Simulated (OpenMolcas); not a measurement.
**Pt⁴⁺ among point charges: CASSCF and CASPT2 levels and susceptibility**

How does a field of 8 point charges split the states of Pt⁴⁺, and what χT follows?

Method: state-averaged CASSCF and CASPT2, spin-orbit coupling by RASSI with atomic mean-field integrals. Code: OpenMolcas 26.06.

## 1. Starting point

* Species: Pt⁴⁺ (platinum, Z = 78, 74 electrons)
* Basis: ANO-RCC-VTZP [8s7p5d3f1g], 84 functions
* Scalar Hamiltonian: DKH2, point nucleus
* Inactive shells: 1s 2s 2p 3s 3p 3d 4s 4p 4d 4f 5s 5p
* Active space: 6 electrons in 5 orbitals (5d)
* Some configurations of this space: 5d⁶
* Orbitals: optimised for each spin and parity, averaged over all roots

The outer shells:

5d6
```
5d [↑↓][↑ ][↑ ][↑ ][↑ ]
```

The ion sits among 8 point charges of -1.2 e arranged as a cube (Oh), 1.98 Å from the ion.

The work runs as a chain of OpenMolcas steps in one folder; each step below is one input file. Labels, J, g values, rates, χT and fits are worked out afterwards by a script from the matrices that RASSI stores. The input lists half of the charges; inversion (Group=XYZ) makes the rest.

## 2. One- and two-electron integrals

a.inp

```
&GATEWAY
Coord
1

Pt 0.0 0.0 0.0
Basis=ANO-RCC-VTZP
Group=XYZ
NoMove
AngMom=0.0 0.0 0.0
AMFI
XField
4 Angstrom 0
1.143154 1.143154 1.143154 -1.200000
1.143154 1.143154 -1.143154 -1.200000
1.143154 -1.143154 1.143154 -1.200000
1.143154 -1.143154 -1.143154 -1.200000
&SEWARD
```

Output:

```text
Basis set label: PT.ANO-RCC...8S7P5D3F1G.

      Electronic valence basis set:
      ------------------
      Associated Effective Charge  78.000000 au
      Associated Actual Charge     78.000000 au
      Nuclear Model: Point charge

      Shell  nPrim  nBasis  Cartesian Spherical Contaminant
         s      24       8        X
         p      21       7        X
         d      15       5                 X
         f      11       3                 X
         g       4       1                 X
                  Relativistic Douglas-Kroll-Hess integrals:
                    - DKH order of Hamiltonian: 2
                    - DKH order of Properties : 0
                  Atomic mean-field integrals
```

## 3. Reference wave functions, quintets of even parity, 5 roots

a.inp

```
&RASSCF
FileOrb=start.orb
Symmetry=1
Spin=5
nActEl=6 0 0
Inactive=15 19
Ras2=5 0
CIRoot=5 5 1
SDav=5
CIMx=300
Iter=120 100
PrWF=0.3
OrbListing=Nothing
MaxOrb=0
>>> COPY $Project.JobIph JOB001
```

start.orb holds the contracted functions of the basis, ordered by shell, or the orbitals of the step before.

Output, shortened:

```text
[...]
      Number of active orbitals                  5
[...]
      Spin quantum number                      2.0
[...]
      Active orbitals                            5   0
[...]
      Number of CSFs                             5
      Number of root(s) required                 5
[...]
      Convergence after  9 iterations
[...]
      Natural orbitals and occupation numbers for root  1
      sym 1:   1.000000   1.000000   2.000000   1.000000   1.000000
      Natural orbitals and occupation numbers for root  2
      sym 1:   1.000000   1.000000   1.000000   1.000000   2.000000
      Natural orbitals and occupation numbers for root  3
      sym 1:   2.000000   1.000000   1.000000   1.000000   1.000000
::    RASSCF root number  1 Total energy: -18402.66810716
::    RASSCF root number  2 Total energy: -18402.66810716
::    RASSCF root number  3 Total energy: -18402.64515986
::    RASSCF root number  4 Total energy: -18402.64515986
::    RASSCF root number  5 Total energy: -18402.64515986
```

## 4. CASSCF: triplets of even parity, 45 roots

a.inp

```
&RASSCF
FileOrb=start.orb
Symmetry=1
Spin=3
nActEl=6 0 0
Inactive=15 19
Ras2=5 0
CIRoot=45 45 1
SDav=45
CIMx=300
Iter=120 100
PrWF=0.3
OrbListing=Nothing
MaxOrb=0
>>> COPY $Project.JobIph JOB002
```

Output, shortened:

```text
[...]
      Number of active orbitals                  5
[...]
      Spin quantum number                      1.0
[...]
      Active orbitals                            5   0
[...]
      Number of CSFs                            45
      Number of root(s) required                45
[...]
      Convergence after  7 iterations
[...]
      Natural orbitals and occupation numbers for root  1
      sym 1:   0.199302   1.005233   1.892484   1.001800   1.901181
      Natural orbitals and occupation numbers for root  2
      sym 1:   0.206868   1.022976   0.983331   1.927744   1.859081
      Natural orbitals and occupation numbers for root  3
      sym 1:   0.207723   1.923543   1.009317   1.863150   0.996267
::    RASSCF root number  1 Total energy: -18402.59040315
::    RASSCF root number  2 Total energy: -18402.59040315
::    RASSCF root number  3 Total energy: -18402.59040315
[...]
::    RASSCF root number 27 Total energy: -18402.53061152
::    RASSCF root number 28 Total energy: -18402.53060254
::    RASSCF root number 29 Total energy: -18402.53060254
::    RASSCF root number 30 Total energy: -18402.53060254
```

## 5. CASSCF: singlets of even parity, 50 roots

a.inp

```
&RASSCF
FileOrb=start.orb
Symmetry=1
Spin=1
nActEl=6 0 0
Inactive=15 19
Ras2=5 0
CIRoot=50 50 1
SDav=50
CIMx=300
Iter=120 100
PrWF=0.3
OrbListing=Nothing
MaxOrb=0
>>> COPY $Project.JobIph JOB003
```

Output, shortened:

```text
[...]
      Number of active orbitals                  5
[...]
      Spin quantum number                      0.0
[...]
      Active orbitals                            5   0
[...]
      Number of CSFs                            50
      Number of root(s) required                50
[...]
      Convergence after  7 iterations
[...]
      Natural orbitals and occupation numbers for root  1
      sym 1:   1.342289   1.883568   1.884822   0.343702   0.545619
      Natural orbitals and occupation numbers for root  2
      sym 1:   0.326799   1.882231   1.885824   0.573994   1.331152
      Natural orbitals and occupation numbers for root  3
      sym 1:   0.202180   1.867526   1.912936   0.920544   1.096815
::    RASSCF root number  1 Total energy: -18402.54512679
::    RASSCF root number  2 Total energy: -18402.54512679
::    RASSCF root number  3 Total energy: -18402.54512679
[...]
::    RASSCF root number 27 Total energy: -18402.47432633
::    RASSCF root number 28 Total energy: -18402.46861769
::    RASSCF root number 29 Total energy: -18402.45935309
::    RASSCF root number 30 Total energy: -18402.45935309
```

## 6. State interaction with spin-orbit coupling

a.inp

```
&RASSI
NrOfJobIphs=3 5 45 50
1 2 3 4 5
1 2 3 4 5 6 7 8 9 10 11 12 13 14 15 16 17 18 19 20 21 22 23 24 25 26 27
28 29 30 31 32 33 34 35 36 37 38 39 40 41 42 43 44 45
1 2 3 4 5 6 7 8 9 10 11 12 13 14 15 16 17 18 19 20 21 22 23 24 25 26 27
28 29 30 31 32 33 34 35 36 37 38 39 40 41 42 43 44 45 46 47 48 49 50
IphNames
JOB001
JOB002
JOB003
EJob
SpinOrbit
DIPRint=1.0
SOCoupling=1000.0
Subsets=2
Property=9
'ANGMOM' 1 'ANGMOM' 2 'ANGMOM' 3 'MLTPL  1' 1 'MLTPL  1' 2 'MLTPL  1' 3
'AMFI' 1 'AMFI' 2 'AMFI' 3
SOProperty=3
'ANGMOM' 1 'ANGMOM' 2 'ANGMOM' 3
```

Output, shortened:

```text
SPIN-FREE ENERGIES:
  (Shifted by EMIN (a.u.) =     -18402.6681071612)
 SF State       Relative EMIN(au)   Rel lowest level(eV)    D:o, cm**(-1)      L_eff
     1             0.0000000000        0.0000000000              0.0000         2.0
     2             0.0000000000        0.0000000000              0.0000         2.0
     3             0.0229473020        0.6244278977           5036.3506         2.0
     4             0.0229473020        0.6244278977           5036.3506         2.0
     5             0.0229473020        0.6244278977           5036.3506         2.0
     6             0.0777040107        2.1144338473          17054.0591         4.3
     7             0.0777040107        2.1144338473          17054.0591         4.3
     8             0.0777040107        2.1144338473          17054.0591         4.3
     9             0.0907721226        2.4700352897          19922.1782         4.9
    10             0.0907721226        2.4700352897          19922.1782         4.9
[...]
Eigenvalues of complex Hamiltonian:
   -----------------------------------
  (Shifted by EMIN (a.u.) =     -18402.6681071612)
 SO State       Relative EMIN(au)   Rel lowest level(eV)    D:o, cm**(-1)     J-value
     1            -0.0365218740        0.0000000000              0.0000         3.1
     2            -0.0353385161        0.0322008081            259.7170         2.9
     3            -0.0353385161        0.0322008081            259.7170         3.2
     4            -0.0352891528        0.0335440522            270.5510         3.5
     5            -0.0352891528        0.0335440522            270.5510         2.3
     6            -0.0352891528        0.0335440522            270.5510         3.5
     7            -0.0321514699        0.1189247552            959.1928         3.3
     8            -0.0321514699        0.1189247552            959.1928         3.0
     9            -0.0321514699        0.1189247552            959.1928         2.9
    10            -0.0097556140        0.7283470384           5874.5150         2.4
    11            -0.0036279799        0.8950884585           7219.3753         2.1
[...]
```

Time for these steps: 35 s (1 thread, shared host).

Spin-free states, with their symmetry labels:

| state | degeneracy | E (cm-1) | free-ion L (%) |
| --- | --- | --- | --- |
| 5E | 2 | 0 | D (100) |
| 5T2 | 3 | 5036 | D (100) |
| 3T1 | 3 | 17054 | H (63) |
| 3E | 2 | 19922 | H (94) |
| 3T1 | 3 | 21398 | H (44) |
| 3T2 | 3 | 21680 | H (59) |
| 3A2 | 1 | 23081 | F (100) |
| 3A1 | 1 | 23979 | G (100) |
| 3T1 | 3 | 25028 | H (70) |
| 3T2 | 3 | 26051 | F (48) |
| 3E | 2 | 26250 | G (83) |
| 1T2 | 3 | 26991 | I (56) |
| 3T1 | 3 | 27288 | G (66) |
| 1E | 2 | 27399 | I (87) |
| 1A2 | 1 | 29783 | I (99) |
| 3T1 | 3 | 30177 | F (43) |
| 3T2 | 3 | 30179 | G (81) |
| 1A1 | 1 | 30388 | I (43) |
| 1T2 | 3 | 30501 | I (55) |
| 1T1 | 3 | 31442 | I (57) |
| 3E | 2 | 33008 | D (86) |
| 1T2 | 3 | 34381 | I (86) |
| 3T2 | 3 | 34550 | D (94) |
| 1E | 2 | 34775 | G (83) |

With spin-orbit coupling:

| E (cm-1) | Degeneracy | Label | 2S+1 |
| --- | --- | --- | --- |
| 0.0 | 1 | A1 | 5 |
| 259.7 | 2 | E | 5 |
| 270.6 | 3 | T1 | 5 |
| 959.2 | 3 | T2 | 5 |
| 5875 | 1 | A2 | 5 |
| 7219 | 3 | T2 | 5 |
| 7995 | 2 | E | 5 |
| 9946 | 3 | T1 | 5 |
| 10151 | 3 | T2 | 5 |
| 12958 | 3 | T1 | 5 |
| 13183 | 1 | A1 | 5 |
| 16810 | 3 | T2 | 3 |
| 19020 | 2 | E | 3 |
| 19842 | 3 | T1 | 3 |
| 20158 | 1 | A1 | 3 |
| 22815 | 2 | E | 3 |
| 23079 | 3 | T2 | 3 |
| 23522 | 3 | T1 | 3 |
| 23983 | 3 | T2 | 3 |
| 24049 | 3 | T1 | 3 |
| 24327 | 2 | E | 3 |
| 24542 | 1 | A2 | 3 |
| 24620 | 1 | A1 | 3 |
| 25155 | 3 | T2 | 3 |

The table of states holds 24 of 43 computed; the rest, higher up, is left out.

Powder χT (cm³ K/mol): 0.05 at 2 K, 0.13 at 5 K, 0.27 at 10 K, 0.53 at 20 K, 1.33 at 50 K, 2.64 at 100 K, 3.52 at 150 K, 3.98 at 200 K, 4.24 at 250 K, 4.40 at 300 K.

A ligand-field fit to the states below 45000 cm-1 gives 10Dq = -4865 cm-1, B = 942 cm-1 and C = 3893 cm-1 (C/B = 4.13), with a deviation of 78 cm-1.

Orbitals of the lowest block (energies include the constant potential of the surroundings):

| shell | space | energy (hartree) | mean occupation | ⟨r²⟩ (bohr²) |
| --- | --- | --- | --- | --- |
| 1s | inactive | -2889.5785 | 2.000 | 0.000375 |
| 2s | inactive | -512.9829 | 2.000 | 0.00612 |
| 2p | inactive | -446.7489 | 6.000 | 0.00512 |
| 3s | inactive | -122.4745 | 2.000 | 0.0398 |
| 3p | inactive | -102.7261 | 6.000 | 0.0407 |
| 3d | inactive | -80.2198 | 10.000 | 0.0340 |
| 4s | inactive | -27.1117 | 2.000 | 0.195 |
| 4p | inactive | -20.4829 | 6.000 | 0.220 |
| 4d | inactive | -12.0538 | 10.000 | 0.253 |
| 4f | inactive | -2.6937 | 14.000 | 0.316 |
| 5s | inactive | -3.7039 | 2.000 | 1.03 |
| 5p | inactive | -1.8239 | 6.000 | 1.33 |
| 5d | RAS2 |  | 6.000 | 2.33 |

(Continued in part 2 of 2.)

Cost: of two timed runs behind this, the shorter needed 28 s of wall time and the longer 35 s, on one thread (processor not recorded).
